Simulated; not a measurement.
# Tl2TeO3: a trial structure relaxed, part 3 of 3

Where does this trial cell of Tl2TeO3 go when cell and atoms are let free?

DFT PBE, scalar-relativistic, plane waves, PAW. The steps go on from the part before.

## Step 4: Relaxation on the finer mesh

The end of the coarse run is made exact in the group found at a tolerance of 0.06 Å and reduced to its primitive cell.

Contents of input.yaml:

```yaml
crystal:
  lattice:
    - [6.2037923052, 0.0, 0.0]
    - [-3.1018961526, 5.3726417361, 0.0]
    - [0.0, 0.0, 3.090457889]
  atoms:
    - { symbol: Tl, position: [0.3333333333, 0.6666666667, 0.0] }
    - { symbol: Tl, position: [0.6666666667, 0.3333333333, 0.0] }
    - { symbol: Te, position: [0.0, 0.0, 0.0] }
    - { symbol: O, position: [0.5, 0.0, 0.5] }
    - { symbol: O, position: [0.5, 0.5, 0.5] }
    - { symbol: O, position: [0.0, 0.5, 0.5] }
basis:
  ecutwfc: 420
kpoints:
  mp_grid: { grid: [9, 9, 12] }
hamiltonian:
  xc: pbe
scf:
  occupations: { method: gaussian, width: 0.1 }
output:
  forces: true
  stress: true
  eigenvalues: true
relax:
  adjacent_minimum: "off"
  f_tol: 0.01
  max_steps: 80
  cell: { stress_tol: 0.05 }
```

Command:

```sh
$ dft run input.yaml --threads 1 --pin off --max-ram 2048MiB --backend cpu --events-out ev --progress --plain --runs-dir out
```

Log:

```text
Warning: RAYON_NUM_THREADS=1 ignored (pool sized by the plan → 1); use --threads N
Engine: dft, x86_64-unknown-linux-gnu
Pseudopotentials: kind: paw
Pseudopotential: Tl, paw, valence charge 13, recommended cutoff 420 eV (normal), Tl.paw
Pseudopotential: Te, paw, valence charge 16, recommended cutoff 420 eV (normal), Te.paw
Pseudopotential: O, paw, valence charge 6, recommended cutoff 420 eV (normal), O.paw
Functional definition: PBE
  parameter kappa = 0.804
  parameter beta = 0.06672455060314922
  exchange = pbe_x(kappa = kappa, mu = beta*pi^2/3)
  correlation = pbe_c(beta = beta)
Crystal: 6 atoms, lattice volume = 103.007 Å³
Basis set: ecut = 420 eV, 2045 PW (Γ), exchange–correlation on 90×90×48 points (8 copies of the dense FFT grid, shifted against one another)
Bands: 36, of which v1, the nominal top of the filled ones, is band 30 counted from 1 (29 counted from 0)
Symmetry: 24 space group operations
Space group: P6/mmm (ITA 191), of the structure as read, at distance tolerance 4.7e-5 Å
k-points: 84 of 972
Non-local potential: Tl, projectors of the file, l = 0: 2, l = 1: 2, l = 2: 2, l = 3: 1
Non-local potential: Te, projectors of the file, l = 0: 2, l = 1: 2, l = 2: 2, l = 3: 2
Non-local potential: O, projectors of the file, l = 0: 2, l = 1: 2, l = 2: 1
PAW form: soft (Blöchl's): semilocal exchange-correlation on the pseudo side does not see the compensation charge
PAW one-centre angular grid: Tl, 590 points (default); XC on 64 Gauss nodes
PAW one-centre angular grid: Te, 590 points (default); XC on 64 Gauss nodes
PAW one-centre angular grid: O, 110 points (default); XC on 64 Gauss nodes
Initial density: superposition of atomic densities (neutral atoms: chi_scale 0, normalization atom), corrected by the library's trained network
Initial wavefunctions: pseudopotential atomic-orbital guess
Functional: x = pbe(κ = 0.804, μ = 0.2195149727645171), c = pbe(β = 0.06672455060314922)
SCF iter   1: F=—  HF=-31563.571811 eV  |F-HF|=—  |Δ(HF+E_count)|=         —  Δρ=3.47e-3  dr2=2.31e-2  ethr=1.77e-3  ⟨swp⟩=6.9  Hψ=13856  notcnv=0  defer=2
preconditioner: auto → Kerker (q_TF=auto, 2.493 Å⁻¹)  [metal: Δε(μ)=0.006 eV  Ē_g=11.887 eV  σ=0.100 eV  W_gap=0.04  n_scr=32 (ndim 8)  ℏωp=25.9 eV  f_vac=0.000  D(μ)=8.47/eV (n_scr^D=98)]
SCF iter   2: F=—  HF=-31563.567892 eV  |F-HF|=—  |Δ(HF+E_count)|=   3.92e-3  Δρ=2.15e-3  dr2=1.05e-2  ethr=3.86e-5  ⟨swp⟩=1.4  Hψ=4307  notcnv=0  defer=2
SCF iter   3: F=—  HF=-31563.565392 eV  |F-HF|=—  |Δ(HF+E_count)|=   2.50e-3  Δρ=6.65e-4  dr2=1.63e-3  ethr=1.76e-5  ⟨swp⟩=2.4  Hψ=4573  notcnv=0  defer=2
SCF iter   4: F=—  HF=-31563.564971 eV  |F-HF|=—  |Δ(HF+E_count)|=   4.21e-4  Δρ=2.73e-4  dr2=2.21e-4  ethr=2.72e-6  ⟨swp⟩=2.0  Hψ=5159  notcnv=0  defer=2
SCF iter   5: F=—  HF=-31563.564934 eV  |F-HF|=—  |Δ(HF+E_count)|=   3.68e-5  Δρ=8.96e-5  dr2=2.01e-5  ethr=3.69e-7  ⟨swp⟩=1.8  Hψ=3197  notcnv=0  defer=2
SCF iter   6: F=—  HF=-31563.564936 eV  |F-HF|=—  |Δ(HF+E_count)|=   1.92e-6  Δρ=3.07e-5  dr2=1.33e-6  ethr=3.36e-8  ⟨swp⟩=2.3  Hψ=4030  notcnv=0  defer=2
SCF iter   7: F=-31563.564936 eV  HF=-31563.564936 eV  |F-HF|=1.33e-9  |Δ(HF+E_count)|=   2.40e-7  Δρ=6.14e-6  dr2=5.66e-8  ethr=1.67e-10  ⟨swp⟩=7.7  Hψ=15946  notcnv=0
SCF 1 converged in 7 iterations: F = -31563.564936 eV  dr2 = 5.66e-8
relax step   1: F+E_penalty+E_count = -31563.56493633 eV  Δ(F+E_penalty+E_count) = +0.000e0 eV  max|allowed force component| = 2.891e-18 eV/Å  Δτ_max = 0.0000 Å  P = +0.110 GPa  Ω = 103.007 Å³  (7 SCF iters, dr2 threshold 1.00e-7 eV, accepted)
Crystal: 6 atoms, lattice volume = 102.916 Å³
Initial density: handed on by an earlier stage of this run
Initial wavefunctions: those handed on with the density
iter 1 solved again at ethr=4.51e-6 eV; its pass at ethr=3.10e-3 eV (dr2=2.70e-3 eV) is discarded
SCF iter   1: F=—  HF=-31563.566413 eV  |F-HF|=—  |Δ(HF+E_count)|=         —  Δρ=1.79e-3  dr2=2.49e-3  ethr=4.51e-6  ⟨swp⟩=2.0  Hψ=15933  notcnv=0
preconditioner: auto → Kerker (q_TF=auto, 2.494 Å⁻¹)  [metal: Δε(μ)=0.005 eV  Ē_g=11.913 eV  σ=0.100 eV  W_gap=0.03  n_scr=32 (ndim 8)  ℏωp=25.9 eV  f_vac=0.000  D(μ)=8.83/eV (n_scr^D=98)]
SCF iter   2: F=—  HF=-31563.566003 eV  |F-HF|=—  |Δ(HF+E_count)|=   4.10e-4  Δρ=7.97e-4  dr2=5.56e-4  ethr=4.15e-6  ⟨swp⟩=1.0  Hψ=3026  notcnv=0
SCF iter   3: F=—  HF=-31563.565887 eV  |F-HF|=—  |Δ(HF+E_count)|=   1.16e-4  Δρ=1.35e-4  dr2=2.58e-5  ethr=9.27e-7  ⟨swp⟩=2.1  Hψ=3966  notcnv=0
SCF iter   4: F=—  HF=-31563.565885 eV  |F-HF|=—  |Δ(HF+E_count)|=   1.76e-6  Δρ=3.60e-5  dr2=1.96e-6  ethr=4.30e-8  ⟨swp⟩=2.2  Hψ=4562  notcnv=0
iter 5 did not close the SCF: its close was put off for the readings that it lacked (scf_convergence_deferred on its scf_iter line)
SCF iter   5: F=-31563.565885 eV  HF=-31563.565885 eV  |F-HF|=3.47e-7  |Δ(HF+E_count)|=   6.43e-8  Δρ=1.41e-5  dr2=4.07e-7  ethr=3.26e-9  ⟨swp⟩=2.0  Hψ=5560  notcnv=0
SCF iter   6: F=-31563.565885 eV  HF=-31563.565885 eV  |F-HF|=2.27e-8  |Δ(HF+E_count)|=   5.58e-8  Δρ=5.00e-6  dr2=4.73e-8  ethr=6.79e-10  ⟨swp⟩=3.2  Hψ=12830  notcnv=0
SCF 2 converged in 6 iterations: F = -31563.565885 eV  dr2 = 4.73e-8
relax step   2: F+E_penalty+E_count = -31563.56588523 eV  Δ(F+E_penalty+E_count) = -9.489e-4 eV  max|allowed force component| = 3.045e-17 eV/Å  Δτ_max = 0.0000 Å  P = -0.116 GPa  Ω = 102.916 Å³  energy of the carried Pulay correction = +3.572e-4 eV  (6 SCF iters, dr2 threshold 6.00e-7 eV, accepted)
Crystal: 6 atoms, lattice volume = 102.943 Å³
iter 1 solved again at ethr=7.76e-7 eV; its pass at ethr=3.10e-3 eV (dr2=4.66e-4 eV) is discarded
SCF iter   1: F=—  HF=-31563.566814 eV  |F-HF|=—  |Δ(HF+E_count)|=         —  Δρ=7.89e-4  dr2=4.82e-4  ethr=7.76e-7  ⟨swp⟩=3.0  Hψ=15227  notcnv=0
preconditioner: auto → Kerker (q_TF=auto, 2.494 Å⁻¹)  [metal: Δε(μ)=0.004 eV  Ē_g=11.919 eV  σ=0.100 eV  W_gap=0.02  n_scr=32 (ndim 8)  ℏωp=25.9 eV  f_vac=0.000  D(μ)=8.70/eV (n_scr^D=98)]
SCF iter   2: F=—  HF=-31563.566740 eV  |F-HF|=—  |Δ(HF+E_count)|=   7.41e-5  Δρ=3.40e-4  dr2=1.00e-4  ethr=7.76e-7  ⟨swp⟩=1.0  Hψ=3027  notcnv=0
SCF iter   3: F=—  HF=-31563.566716 eV  |F-HF|=—  |Δ(HF+E_count)|=   2.39e-5  Δρ=5.81e-5  dr2=5.76e-6  ethr=1.67e-7  ⟨swp⟩=2.1  Hψ=3687  notcnv=0
iter 4 did not close the SCF: its close was put off for the readings that it lacked (scf_convergence_deferred on its scf_iter line)
SCF iter   4: F=-31563.566715 eV  HF=-31563.566715 eV  |F-HF|=2.55e-7  |Δ(HF+E_count)|=   9.05e-7  Δρ=1.67e-5  dr2=5.40e-7  ethr=9.60e-9  ⟨swp⟩=2.1  Hψ=4691  notcnv=0
iter 5 did not close the SCF: its close was put off for the readings that it lacked (scf_convergence_deferred on its scf_iter line)
SCF iter   5: F=-31563.566715 eV  HF=-31563.566715 eV  |F-HF|=2.22e-8  |Δ(HF+E_count)|=   5.19e-9  Δρ=3.78e-6  dr2=3.92e-8  ethr=9.01e-10  ⟨swp⟩=2.4  Hψ=5092  notcnv=0
SCF iter   6: F=-31563.566715 eV  HF=-31563.566715 eV  |F-HF|=1.35e-9  |Δ(HF+E_count)|=   1.66e-9  Δρ=1.35e-6  dr2=3.76e-9  ethr=6.54e-11  ⟨swp⟩=2.8  Hψ=11036  notcnv=0
SCF 3 converged in 6 iterations: F = -31563.566715 eV  dr2 = 3.76e-9
relax step   3: F+E_penalty+E_count = -31563.56671501 eV  Δ(F+E_penalty+E_count) = -8.298e-4 eV  max|allowed force component| = 1.629e-17 eV/Å  Δτ_max = 0.0000 Å  P = -0.008 GPa  Ω = 102.943 Å³  energy of the carried Pulay correction = +2.308e-4 eV  (6 SCF iters, dr2 threshold 6.00e-7 eV, accepted)
Initial wavefunctions: pseudopotential atomic-orbital guess (no wavefunctions were taken with the density)
iter 1 solved again at ethr=6.99e-8 eV; its pass at ethr=3.10e-3 eV (dr2=4.20e-5 eV) is discarded
SCF iter   1: F=—  HF=-31563.566539 eV  |F-HF|=—  |Δ(HF+E_count)|=         —  Δρ=8.01e-5  dr2=2.49e-7  ethr=6.99e-8  ⟨swp⟩=3.3  Hψ=22029  notcnv=0
preconditioner: auto → Kerker (q_TF=auto, 2.494 Å⁻¹)  [metal: Δε(μ)=0.006 eV  Ē_g=11.919 eV  σ=0.100 eV  W_gap=0.03  n_scr=32 (ndim 8)  ℏωp=25.9 eV  f_vac=0.000  D(μ)=8.72/eV (n_scr^D=98)]
SCF iter   2: F=—  HF=-31563.566584 eV  |F-HF|=—  |Δ(HF+E_count)|=   4.52e-5  Δρ=4.08e-5  dr2=6.75e-8  ethr=4.14e-10  ⟨swp⟩=2.0  Hψ=5243  notcnv=0
SCF iter   3: F=—  HF=-31563.566597 eV  |F-HF|=—  |Δ(HF+E_count)|=   1.28e-5  Δρ=9.12e-7  dr2=1.27e-9  ethr=1.13e-10  ⟨swp⟩=2.0  Hψ=5117  notcnv=0
SCF iter   4: F=—  HF=-31563.566597 eV  |F-HF|=—  |Δ(HF+E_count)|=  1.64e-10  Δρ=3.81e-7  dr2=4.78e-10  ethr=2.11e-12  ⟨swp⟩=2.2  Hψ=5597  notcnv=0
iter 5 did not close the SCF: its close was put off for the readings that it lacked (scf_convergence_deferred on its scf_iter line)
SCF iter   5: F=-31563.566597 eV  HF=-31563.566597 eV  |F-HF|=3.64e-12  |Δ(HF+E_count)|=  9.09e-11  Δρ=1.32e-7  dr2=2.68e-11  ethr=1.00e-12  ⟨swp⟩=1.8  Hψ=3244  notcnv=0
SCF iter   6: F=-31563.566597 eV  HF=-31563.566597 eV  |F-HF|=0.00e0  |Δ(HF+E_count)|=  7.28e-12  Δρ=2.71e-8  dr2=1.14e-12  ethr=1.00e-12  ⟨swp⟩=3.9  Hψ=12273  notcnv=0
SCF 4 converged in 6 iterations: F = -31563.566597 eV  dr2 = 1.14e-12
relax step   4: F+E_penalty+E_count = -31563.56659681 eV  Δ(F+E_penalty+E_count) = +1.182e-4 eV  max|allowed force component| = 1.436e-17 eV/Å  Δτ_max = 0.0000 Å  P = -0.011 GPa  Ω = 102.943 Å³  stress off target by 2.30e-2 GPa  SCF on the basis re-selected at this cell (its energy is not comparable with the rows above)  (6 SCF iters)
basis re-selected at this cell: Δ(F+E_penalty+E_count) = +1.182e-4 eV, ΔP = -0.003 GPa vs the last step (what re-selecting the basis moved, of the pressure what is left beyond the Pulay correction that the steps carried, after the strain that the cell walked since its last selection, with what the two solves' SCF thresholds leave and, on support functions, any second-order correction that the steps lacked; it is no measure of the basis error at this ecutwfc). This SCF's stress stands 2.30e-2 GPa from its target on what of the cell is left free (relax.cell.stress_tol is 5.00e-2 GPa) and its largest allowed force component is 1.44e-17 eV/Å (relax.f_tol is 1.00e-2 eV/Å): within both
SCF converged after 6 iterations
Free energy (F): -31563.566597 eV
Harris-Foulkes:  -31563.566597 eV  (|F-HF|=0.00e0)
Internal energy: -31563.522991 eV  (E = F + TS)
E sigma→0 (E₀):  -31563.544794 eV
Entropy (-TS):   -0.043606 eV (-7.268 meV/atom)
Fermi energy:    9.319624 eV
--- Per-component energies (eV) ---
  E_band       = -200.002704
  E_kinetic    = 1376.310737
  E_local      = -3638.166423  (includes V_loc(G=0)·N_el)
  E_nonlocal   = 472.255696
  E_hartree    = 1652.816353
  E_xc         = -796.639304
  E_vxc        = -658.460063  (∫ρ·V_xc dr)
  E_paw        = -25480.759932  (= ΣΔE_a)
  E_vpaw       = -1057.582199  (= ΣTr[D̂ρ^β])
  E_aug_tail   = 0.006811  (compensation charges beyond the density's cutoff)
  E_ewald      = -5149.346928
  E_smearing   = -0.043606  (= −TS)
  E_closure    = -0.000000  (closes the sum)
  Σ components = -31563.566597   (vs F -31563.566597, Δ=0.00e0)
--- Forces (eV/Å), atoms counted from 1 ---
  atom   1  Tl     0.00000000    -0.00000000    -0.00000000
  atom   2  Tl     0.00000000     0.00000000     0.00000000
  atom   3  Te     0.00000000     0.00000000     0.00000000
  atom   4  O     -0.00000000     0.00000000     0.00000000
  atom   5  O     -0.00000000     0.00000000     0.00000000
  atom   6  O      0.00000000     0.00000000     0.00000000
  max |Σ_I F_I| component: 4.63e-18 eV/Å
--- Stress (GPa, compression-positive) ---
       -0.022990       0.000000       0.000000
        0.000000      -0.022990      -0.000000
        0.000000      -0.000000       0.012545
  P = ⅓ Tr σ = -0.0111 GPa (-0.111 kbar)
--- Band table (eV; the first three rows and the last of 84) ---
  k-point 0: bands = ["-27.3819", "-27.3117", "-27.3117", "-27.2831", "-27.2831", "-8.5720", "-7.7853", "-7.7853", "-2.0829", "-2.0715", "-1.4780", "-1.2427", "-1.2427", "-1.1829", "-1.1829", "-0.9147", "-0.9147", "-0.8979", "-0.8979", "2.1428", "5.0390", "5.0390", "6.5146", "6.9778", "7.4231", "7.4231", "8.0407", "8.2348", "8.2348", "9.5366", "9.5366", "13.1102", "13.2300", "13.2300", "13.3743", "18.6186"]
  k-point 1: bands = ["-27.3764", "-27.3132", "-27.3132", "-27.2830", "-27.2830", "-8.5270", "-7.7816", "-7.7816", "-2.0142", "-1.9777", "-1.4056", "-1.2384", "-1.2384", "-1.2319", "-1.2319", "-0.9615", "-0.9615", "-0.8432", "-0.8432", "2.2032", "5.1643", "5.1643", "5.6555", "7.4777", "7.4777", "7.8623", "7.9909", "7.9909", "8.0610", "9.5285", "9.5285", "12.4631", "12.8215", "13.5098", "13.5098", "18.9343"]
  k-point 2: bands = ["-27.3614", "-27.3172", "-27.3172", "-27.2826", "-27.2826", "-8.4012", "-7.7718", "-7.7718", "-1.8261", "-1.7168", "-1.3186", "-1.3186", "-1.2060", "-1.2060", "-1.1918", "-1.1221", "-1.1221", "-0.7181", "-0.7181", "2.3925", "4.6872", "5.5121", "5.5121", "7.4171", "7.4171", "7.6254", "7.6254", "8.1167", "8.9211", "9.4977", "9.4977", "10.6963", "12.0079", "14.1972", "14.1972", "18.7976"]
  k-point 83: bands = ["-27.3337", "-27.3337", "-27.2997", "-27.2812", "-27.2812", "-7.7809", "-7.7809", "-7.7420", "-1.6536", "-1.4732", "-1.2784", "-1.2784", "-1.2007", "-1.2007", "-0.9458", "-0.7244", "-0.7244", "-0.5354", "0.1544", "3.4647", "3.4647", "5.1740", "5.7819", "5.9913", "5.9913", "7.8387", "7.8387", "8.0776", "8.2756", "9.5558", "9.5558", "10.6929", "10.6929", "15.7326", "15.7326", "16.3319"]
--- Relaxed structure (3 steps of the walk, 3 accepted, 1 SCFs on fresh bases) ---
  F+E_penalty+E_count = -31563.56659681 eV   max|allowed force component| = 1.436e-17 eV/Å   (the final SCF, on the basis selected at the relaxed cell)
  cell:  # Å, volume = 102.9435 Å³
    - [6.187217335234971, 2.039068122682987e-33, 9.558131825076503e-35]
    - [-3.0936086676174854, 5.358287391048944, -9.377724231003125e-35]
    - [4.7614430738059364e-35, -2.645246152114409e-35, 3.105112635858743]
  atoms:
    - { symbol: Tl, position: [0.33333333333333326, 0.6666666666666666, 1.3363823550460978e-51] }
    - { symbol: Tl, position: [0.6666666666666667, 0.3333333333333333, 4.0091470651382935e-51] }
    - { symbol: Te, position: [2.6735026403558604e-35, -9.450285237409701e-35, -5.147557589468029e-85] }
    - { symbol: O, position: [0.5, -1.1606705280058638e-35, 0.5] }
    - { symbol: O, position: [0.5, 0.5, 0.5] }
    - { symbol: O, position: [-2.6136220214794148e-36, 0.5, 0.5] }
```

Wall time 81 s (1 thread of Intel Xeon Platinum 8488C (Sapphire Rapids), shared host); peak memory 0.64 GiB.

The steps of the relaxation:

| step | E - E(step 1) (eV/cell) | largest force component (eV/Å) | pressure (GPa) | volume (Å³) |
| --- | --- | --- | --- | --- |
| 1 | 0.0000 | 0.0000 | 0.11 | 103.01 |
| 2 | -0.0009 | 0.0000 | -0.12 | 102.92 |
| 3 | -0.0018 | 0.0000 | -0.01 | 102.94 |
| 4 | -0.0017 | 0.0000 | -0.01 | 102.94 |

Step 1 is the start. Step 4 repeats the geometry before it on a plane-wave basis chosen anew for that cell, so its energy need not be comparable with the rows above.

|  | before | after | change |
| --- | --- | --- | --- |
| a (Å) | 6.204 | 6.187 | -0.3 % |
| b (Å) | 6.204 | 6.187 | -0.3 % |
| c (Å) | 3.090 | 3.105 | +0.5 % |
| volume (Å³/atom) | 17.17 | 17.16 | -0.1 % |
| shortest distance (Å) | 2.365 | 2.367 | 0.0 % |
| space group (0.01 Å) | P6/mmm | P6/mmm | same |

Forces and stress were held to the start's 24 operations: a distortion of lower symmetry was not tested.

## Step 5: What came out

This closing draws on all 3 parts. Changes of volume or cell count from the first structure of part 1.

| quantity | value |
| --- | --- |
| symmetry at the end (tolerance 0.05 Å) | space group P6/mmm (No. 191) |
| conventional cell | a = 6.187 Å, b = 6.187 Å, c = 3.105 Å, α = 90.00°, β = 90.00°, γ = 120.00° |
| volume | 17.16 Å³/atom |
| energy over the elements (uncorrected; H, N, O, F and Cl as molecules) | -0.06 eV/atom |
| gap on the mesh | none (metal) |

In words: The space group P6/mmm (No. 191) is kept, and the volume per atom shrinks by 13.7 % from the first guess. A negative formation energy is needed for stability but isn't enough; other structures and compounds were not set against it here. No finished test with a distortion of lower symmetry is shown, so the end may be a saddle point. The runs treat Te, Tl without spin-orbit coupling.
